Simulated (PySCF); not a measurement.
# RaCl at other levels of theory, part 2 of 2

The steps go on from the part before.

## Step 5: Hf,lyp (UKS)

Edit 3 changes functional: none (Hartree–Fock) → hf,lyp; SCF type: UHF → UKS; step after the SCF: tddft → analyze.

File input.py:

```python
from pyscf import gto, dft

mol = gto.M(
    atom='Ra 0 0 0; Cl 0 0 2.641',
    basis='crenbl',
    ecp={'Ra': 'crenbl', 'Cl': 'crenbl'},
    charge=0,
    spin=1,
    verbose=4,
)
mf = dft.UKS(mol, xc='hf,lyp')
mf.kernel()
mf.mulliken_pop()
mf.dip_moment()
print('orbital energies (hartree):', [e[max(0, n-3):n+3].round(4) for e, n in zip(mf.mo_energy, mol.nelec)])
```

Run with:

```console
OMP_NUM_THREADS=1 python input.py
```

Output:

```text
[... 37 set-up lines left out, the same as in an earlier log ...]
XC functionals = hf,lyp
    C. Lee, W. Yang, and R. G. Parr.,  Phys. Rev. B 37, 785 (1988)
    B. Miehlich, A. Savin, H. Stoll, and H. Preuss.,  Chem. Phys. Lett. 157, 200 (1989)
[... 11 set-up lines left out, the same as in an earlier log ...]
init E= -9.61526653926133
[... the frontier-level lines of each cycle are left out ...]

cycle= 1 E= -38.9273601598485  delta_E= -29.3  |g|= 0.589  |ddm|= 25.7
cycle= 2 E= -38.9832139897019  delta_E= -0.0559  |g|= 0.0973  |ddm|= 5.28
cycle= 3 E= -38.9889846693547  delta_E= -0.00577  |g|= 0.0266  |ddm|=  2.4
cycle= 4 E= -38.9896232864714  delta_E= -0.000639  |g|= 0.00489  |ddm|= 0.587
cycle= 5 E= -38.9897226026909  delta_E= -9.93e-05  |g|= 0.00169  |ddm|= 0.49
cycle= 6 E= -38.9897413715026  delta_E= -1.88e-05  |g|= 0.000802  |ddm|= 0.152
cycle= 7 E= -38.9897460296975  delta_E= -4.66e-06  |g|= 0.000409  |ddm|= 0.0292
cycle= 8 E= -38.9897479461708  delta_E= -1.92e-06  |g|= 0.000136  |ddm|= 0.0151
cycle= 9 E= -38.9897481048633  delta_E= -1.59e-07  |g|= 2.66e-05  |ddm|= 0.00707
cycle= 10 E= -38.9897481066448  delta_E= -1.78e-09  |g|= 5.7e-06  |ddm|= 0.00111
cycle= 11 E= -38.9897481067177  delta_E= -7.28e-11  |g|= 1.67e-06  |ddm|= 0.000248
Extra cycle  E= -38.9897481067231  delta_E= -5.44e-12  |g|= 8.71e-07  |ddm|= 2.34e-05
converged SCF energy = -38.9897481067231  <S^2> = 0.7503806  2S+1 = 2.0003806
 ** Mulliken pop       alpha | beta **
pop of  0 Ra 6s       -0.94434 | -0.86967
pop of  0 Ra 7s        1.48224 | 1.38692
pop of  0 Ra 8s        0.25520 | 0.38781
pop of  0 Ra 9s        0.34804 | 0.11821
pop of  0 Ra 10s        0.75081 | 0.00262
pop of  0 Ra 6px      -0.11245 | -0.11410
pop of  0 Ra 6py      -0.11245 | -0.11410
pop of  0 Ra 6pz      -0.11961 | -0.11693
pop of  0 Ra 7px       0.68675 | 0.69717
pop of  0 Ra 7py       0.68675 | 0.69717
pop of  0 Ra 7pz       0.71928 | 0.70412
pop of  0 Ra 8px       0.41707 | 0.41287
pop of  0 Ra 8py       0.41707 | 0.41287
pop of  0 Ra 8pz       0.40770 | 0.41800
pop of  0 Ra 9px       0.01804 | 0.01328
pop of  0 Ra 9py       0.01804 | 0.01328
pop of  0 Ra 9pz       0.06409 | 0.00058
pop of  0 Ra 10px       0.00039 | 0.00030
pop of  0 Ra 10py       0.00039 | 0.00030
pop of  0 Ra 10pz       0.02123 | 0.00410
pop of  0 Ra 6dxy     -0.00000 | -0.00000
pop of  0 Ra 6dyz     -0.00003 | -0.00003
pop of  0 Ra 6dz^2    -0.00032 | -0.00023
pop of  0 Ra 6dxz     -0.00003 | -0.00003
pop of  0 Ra 6dx2-y2   -0.00000 | -0.00000
pop of  0 Ra 7dxy     -0.00000 | -0.00000
pop of  0 Ra 7dyz      0.00053 | 0.00050
pop of  0 Ra 7dz^2     0.00807 | 0.00605
pop of  0 Ra 7dxz      0.00053 | 0.00050
pop of  0 Ra 7dx2-y2    0.00000 | 0.00000
pop of  0 Ra 8dxy      0.00000 | 0.00000
pop of  0 Ra 8dyz      0.02415 | 0.02427
pop of  0 Ra 8dz^2     0.09409 | 0.06062
pop of  0 Ra 8dxz      0.02415 | 0.02427
pop of  0 Ra 8dx2-y2    0.00000 | 0.00000
pop of  0 Ra 9dxy      0.00000 | 0.00000
pop of  0 Ra 9dyz      0.01318 | 0.01365
pop of  0 Ra 9dz^2     0.01383 | 0.00296
pop of  0 Ra 9dxz      0.01318 | 0.01365
pop of  0 Ra 9dx2-y2    0.00000 | 0.00000
pop of  1 Cl 3s       -0.00002 | -0.00002
pop of  1 Cl 4s       -0.11283 | -0.11231
pop of  1 Cl 5s        0.59431 | 0.59171
pop of  1 Cl 6s        0.50547 | 0.50696
pop of  1 Cl 3px      -0.00034 | -0.00034
pop of  1 Cl 3py      -0.00034 | -0.00034
pop of  1 Cl 3pz      -0.00034 | -0.00034
pop of  1 Cl 4px      -0.00404 | -0.00404
pop of  1 Cl 4py      -0.00404 | -0.00404
pop of  1 Cl 4pz      -0.00427 | -0.00422
pop of  1 Cl 5px       0.42669 | 0.42630
pop of  1 Cl 5py       0.42669 | 0.42630
pop of  1 Cl 5pz       0.44109 | 0.43668
pop of  1 Cl 6px       0.53006 | 0.53015
pop of  1 Cl 6py       0.53006 | 0.53015
pop of  1 Cl 6pz       0.47630 | 0.47638
In total             9.00000 | 8.00000
 ** Mulliken atomic charges   ( Nelec_alpha | Nelec_beta ) **
charge of  0Ra =      0.60345  (     5.19555      4.20100 )
charge of  1Cl =     -0.60345  (     3.80445      3.79900 )
Dipole moment(X, Y, Z, Debye): -0.00000,  0.00000, -5.49944
orbital energies (hartree): [array([-0.4339, -0.4332, -0.1852, -0.    , -0.    ,  0.0137]), array([-0.4336, -0.4336, -0.4313, -0.0385,  0.0024,  0.0024])]
```

It took 2 s on 1 thread of Intel Xeon 6975P-C, shared host.

Outcome: E(SCF) = -38.989748 Eh, 11 cycles, ⟨S²⟩ = 0.750, μ = 5.50 D.

## Step 6: SCF alone

Edit 4 changes step after the SCF: tddft → none.

File input.py:

```python
from pyscf import gto, scf

mol = gto.M(
    atom='Ra 0 0 0; Cl 0 0 2.641',
    basis='crenbl',
    ecp={'Ra': 'crenbl', 'Cl': 'crenbl'},
    charge=0,
    spin=1,
    verbose=4,
)
mf = scf.UHF(mol)
mf.kernel()
mf.dip_moment()
print('orbital energies (hartree):', [e[max(0, n-3):n+3].round(4) for e, n in zip(mf.mo_energy, mol.nelec)])
```

Run with:

```console
OMP_NUM_THREADS=1 python input.py
```

Output:

```text
[... 36 set-up lines left out, the same as in an earlier log ...]
init E= -9.25697946837186
[... the frontier-level lines of each cycle are left out ...]

cycle= 1 E= -38.4987116750711  delta_E= -29.2  |g|= 0.579  |ddm|= 26.1
cycle= 2 E= -38.5488553694174  delta_E= -0.0501  |g|= 0.0672  |ddm|= 6.86
cycle= 3 E= -38.5517047473792  delta_E= -0.00285  |g|= 0.0219  |ddm|= 2.32
cycle= 4 E= -38.5522007052869  delta_E= -0.000496  |g|= 0.00521  |ddm|= 0.452
cycle= 5 E= -38.5523389775133  delta_E= -0.000138  |g|= 0.00204  |ddm|= 0.476
cycle= 6 E= -38.5523755946161  delta_E= -3.66e-05  |g|= 0.000963  |ddm|= 0.129
cycle= 7 E= -38.5523863080343  delta_E= -1.07e-05  |g|= 0.00032  |ddm|= 0.0369
cycle= 8 E= -38.5523873341647  delta_E= -1.03e-06  |g|= 0.000101  |ddm|= 0.0112
cycle= 9 E= -38.552387388197  delta_E= -5.4e-08  |g|= 2.86e-05  |ddm|= 0.00391
cycle= 10 E= -38.5523873897766  delta_E= -1.58e-09  |g|= 6.7e-06  |ddm|= 0.000694
cycle= 11 E= -38.5523873898966  delta_E= -1.2e-10  |g|= 2.11e-06  |ddm|= 0.000224
Extra cycle  E= -38.5523873899049  delta_E= -8.24e-12  |g|= 1.19e-06  |ddm|= 2.51e-05
converged SCF energy = -38.5523873899049  <S^2> = 0.75098359  2S+1 = 2.0009833
Dipole moment(X, Y, Z, Debye): -0.00000, -0.00000, -4.96561
orbital energies (hartree): [array([-0.4059, -0.4052, -0.1758,  0.0013,  0.0013,  0.0173]), array([-0.4064, -0.4064, -0.4036, -0.0048,  0.0259,  0.0259])]
```

Wall time 0.57 s (1 thread of Intel Xeon 6975P-C, shared host).

Result: E(SCF) = -38.552387 Eh (no change), 11 cycles, ⟨S²⟩ = 0.751, μ = 4.97 D.

## Step 7: Revpbe (UKS)

Edit 5 changes functional: none (Hartree–Fock) → revpbe; SCF type: UHF → UKS; step after the SCF: tddft → analyze.

File input.py:

```python
from pyscf import gto, dft

mol = gto.M(
    atom='Ra 0 0 0; Cl 0 0 2.641',
    basis='crenbl',
    ecp={'Ra': 'crenbl', 'Cl': 'crenbl'},
    charge=0,
    spin=1,
    verbose=4,
)
mf = dft.UKS(mol, xc='revpbe')
mf.kernel()
mf.mulliken_pop()
mf.dip_moment()
print('orbital energies (hartree):', [e[max(0, n-3):n+3].round(4) for e, n in zip(mf.mo_energy, mol.nelec)])
```

Run with:

```console
OMP_NUM_THREADS=1 python input.py
```

Output:

```text
[... 37 set-up lines left out, the same as in an earlier log ...]
XC functionals = revpbe
    Y. Zhang and W. Yang.,  Phys. Rev. Lett. 80, 890 (1998)
    J. P. Perdew, K. Burke, and M. Ernzerhof.,  Phys. Rev. Lett. 77, 3865 (1996)
    J. P. Perdew, K. Burke, and M. Ernzerhof.,  Phys. Rev. Lett. 78, 1396 (1997)
[... 11 set-up lines left out, the same as in an earlier log ...]
init E= -10.2229829766295
[... the frontier-level lines of each cycle are left out ...]

cycle= 1 E= -39.0555677817437  delta_E= -28.8  |g|= 0.356  |ddm|=   25
cycle= 2 E= -38.9559693018505  delta_E= 0.0996  |g|= 0.516  |ddm|= 12.9
cycle= 3 E= -39.1399271214612  delta_E= -0.184  |g|= 0.117  |ddm|= 3.45
cycle= 4 E= -39.1515665859868  delta_E= -0.0116  |g|= 0.0145  |ddm|= 2.09
cycle= 5 E= -39.1517405840329  delta_E= -0.000174  |g|= 0.00348  |ddm|= 0.454
cycle= 6 E= -39.1517509685555  delta_E= -1.04e-05  |g|= 0.000972  |ddm|= 0.0586
cycle= 7 E= -39.1517527256248  delta_E= -1.76e-06  |g|= 0.000299  |ddm|= 0.0483
cycle= 8 E= -39.1517529332664  delta_E= -2.08e-07  |g|= 4.55e-05  |ddm|= 0.0153
cycle= 9 E= -39.1517529383017  delta_E= -5.04e-09  |g|= 5.2e-06  |ddm|= 0.00287
cycle= 10 E= -39.1517529383971  delta_E= -9.54e-11  |g|= 6.68e-07  |ddm|= 0.000173
Extra cycle  E= -39.1517529383972  delta_E= -1.14e-13  |g|= 9.13e-07  |ddm|= 1.45e-05
converged SCF energy = -39.1517529383972  <S^2> = 0.75037601  2S+1 = 2.000376
 ** Mulliken pop       alpha | beta **
pop of  0 Ra 6s       -0.98135 | -0.90749
pop of  0 Ra 7s        1.54362 | 1.45078
pop of  0 Ra 8s        0.28097 | 0.45987
pop of  0 Ra 9s        0.32045 | 0.02696
pop of  0 Ra 10s        0.73960 | 0.00593
pop of  0 Ra 6px      -0.11453 | -0.11725
pop of  0 Ra 6py      -0.11453 | -0.11725
pop of  0 Ra 6pz      -0.11942 | -0.11865
pop of  0 Ra 7px       0.68690 | 0.70425
pop of  0 Ra 7py       0.68690 | 0.70425
pop of  0 Ra 7pz       0.70668 | 0.70375
pop of  0 Ra 8px       0.41935 | 0.40617
pop of  0 Ra 8py       0.41935 | 0.40617
pop of  0 Ra 8pz       0.41769 | 0.41688
pop of  0 Ra 9px       0.01897 | 0.01740
pop of  0 Ra 9py       0.01897 | 0.01740
pop of  0 Ra 9pz       0.04564 | 0.00234
pop of  0 Ra 10px       0.00077 | 0.00093
pop of  0 Ra 10py       0.00077 | 0.00093
pop of  0 Ra 10pz       0.01464 | 0.00594
pop of  0 Ra 6dxy     -0.00000 | -0.00000
pop of  0 Ra 6dyz     -0.00009 | -0.00009
pop of  0 Ra 6dz^2    -0.00053 | -0.00038
pop of  0 Ra 6dxz     -0.00009 | -0.00009
pop of  0 Ra 6dx2-y2   -0.00000 | -0.00000
pop of  0 Ra 7dxy      0.00000 | 0.00000
pop of  0 Ra 7dyz      0.00204 | 0.00205
pop of  0 Ra 7dz^2     0.01282 | 0.00984
pop of  0 Ra 7dxz      0.00204 | 0.00205
pop of  0 Ra 7dx2-y2    0.00000 | 0.00000
pop of  0 Ra 8dxy      0.00000 | 0.00000
pop of  0 Ra 8dyz      0.03949 | 0.03643
pop of  0 Ra 8dz^2     0.12943 | 0.07449
pop of  0 Ra 8dxz      0.03949 | 0.03643
pop of  0 Ra 8dx2-y2    0.00000 | 0.00000
pop of  0 Ra 9dxy      0.00000 | 0.00000
pop of  0 Ra 9dyz      0.02199 | 0.02098
pop of  0 Ra 9dz^2     0.01942 | 0.00258
pop of  0 Ra 9dxz      0.02199 | 0.02098
pop of  0 Ra 9dx2-y2    0.00000 | 0.00000
pop of  1 Cl 3s       -0.00001 | -0.00001
pop of  1 Cl 4s       -0.11814 | -0.11766
pop of  1 Cl 5s        0.63065 | 0.62844
pop of  1 Cl 6s        0.47706 | 0.47824
pop of  1 Cl 3px      -0.00031 | -0.00031
pop of  1 Cl 3py      -0.00031 | -0.00031
pop of  1 Cl 3pz      -0.00031 | -0.00031
pop of  1 Cl 4px      -0.00449 | -0.00451
pop of  1 Cl 4py      -0.00449 | -0.00451
pop of  1 Cl 4pz      -0.00468 | -0.00463
pop of  1 Cl 5px       0.42581 | 0.42766
pop of  1 Cl 5py       0.42581 | 0.42766
pop of  1 Cl 5pz       0.43753 | 0.43312
pop of  1 Cl 6px       0.50410 | 0.50630
pop of  1 Cl 6py       0.50410 | 0.50630
pop of  1 Cl 6pz       0.44826 | 0.44995
In total             9.00000 | 8.00000
 ** Mulliken atomic charges   ( Nelec_alpha | Nelec_beta ) **
charge of  0Ra =      0.44600  (     5.27943      4.27457 )
charge of  1Cl =     -0.44600  (     3.72057      3.72543 )
Dipole moment(X, Y, Z, Debye): -0.00000, -0.00000, -4.83695
orbital energies (hartree): [array([-0.2427, -0.2427, -0.1171, -0.0551, -0.0551, -0.0533]), array([-0.2453, -0.2424, -0.2424, -0.0962, -0.0339, -0.0339])]
```

Wall time 1.9 s (1 thread of Intel Xeon 6975P-C, shared host).

Result: E(SCF) = -39.151753 Eh, 10 cycles, ⟨S²⟩ = 0.750, μ = 4.84 D.

## Step 8: Side by side

The summary covers parts 1 to 2.

| run | E(SCF) (hartree) | from base (eV) | cycles | gap, α spin (eV) | SCF dipole (D) | after the SCF |
| --- | --- | --- | --- | --- | --- | --- |
| base | -38.552387 | 0 | 11 | 4.82 | 4.97 | lowest root found 1.45 eV |
| population analysis | -38.552387 | 0.0000 | 11 | 4.82 | 4.97 | n/a |
| pw91 (UKS) | -39.141673 | not comparable | 10 | 1.73 | 4.94 | n/a |
| hf,lyp (UKS) | -38.989748 | not comparable | 11 | 5.04 | 5.50 | n/a |
| SCF alone | -38.552387 | 0.0000 | 11 | 4.82 | 4.97 | n/a |
| revpbe (UKS) | -39.151753 | not comparable | 10 | 1.69 | 4.84 | n/a |

Wall time on 1 thread of Intel Xeon 6975P-C, shared host, start-up included: base 7.1 s; population analysis 0.6 s; pw91 (UKS) 2 s; hf,lyp (UKS) 2 s; SCF alone 0.57 s; revpbe (UKS) 1.9 s.

A lower total energy from another functional means nothing by itself.
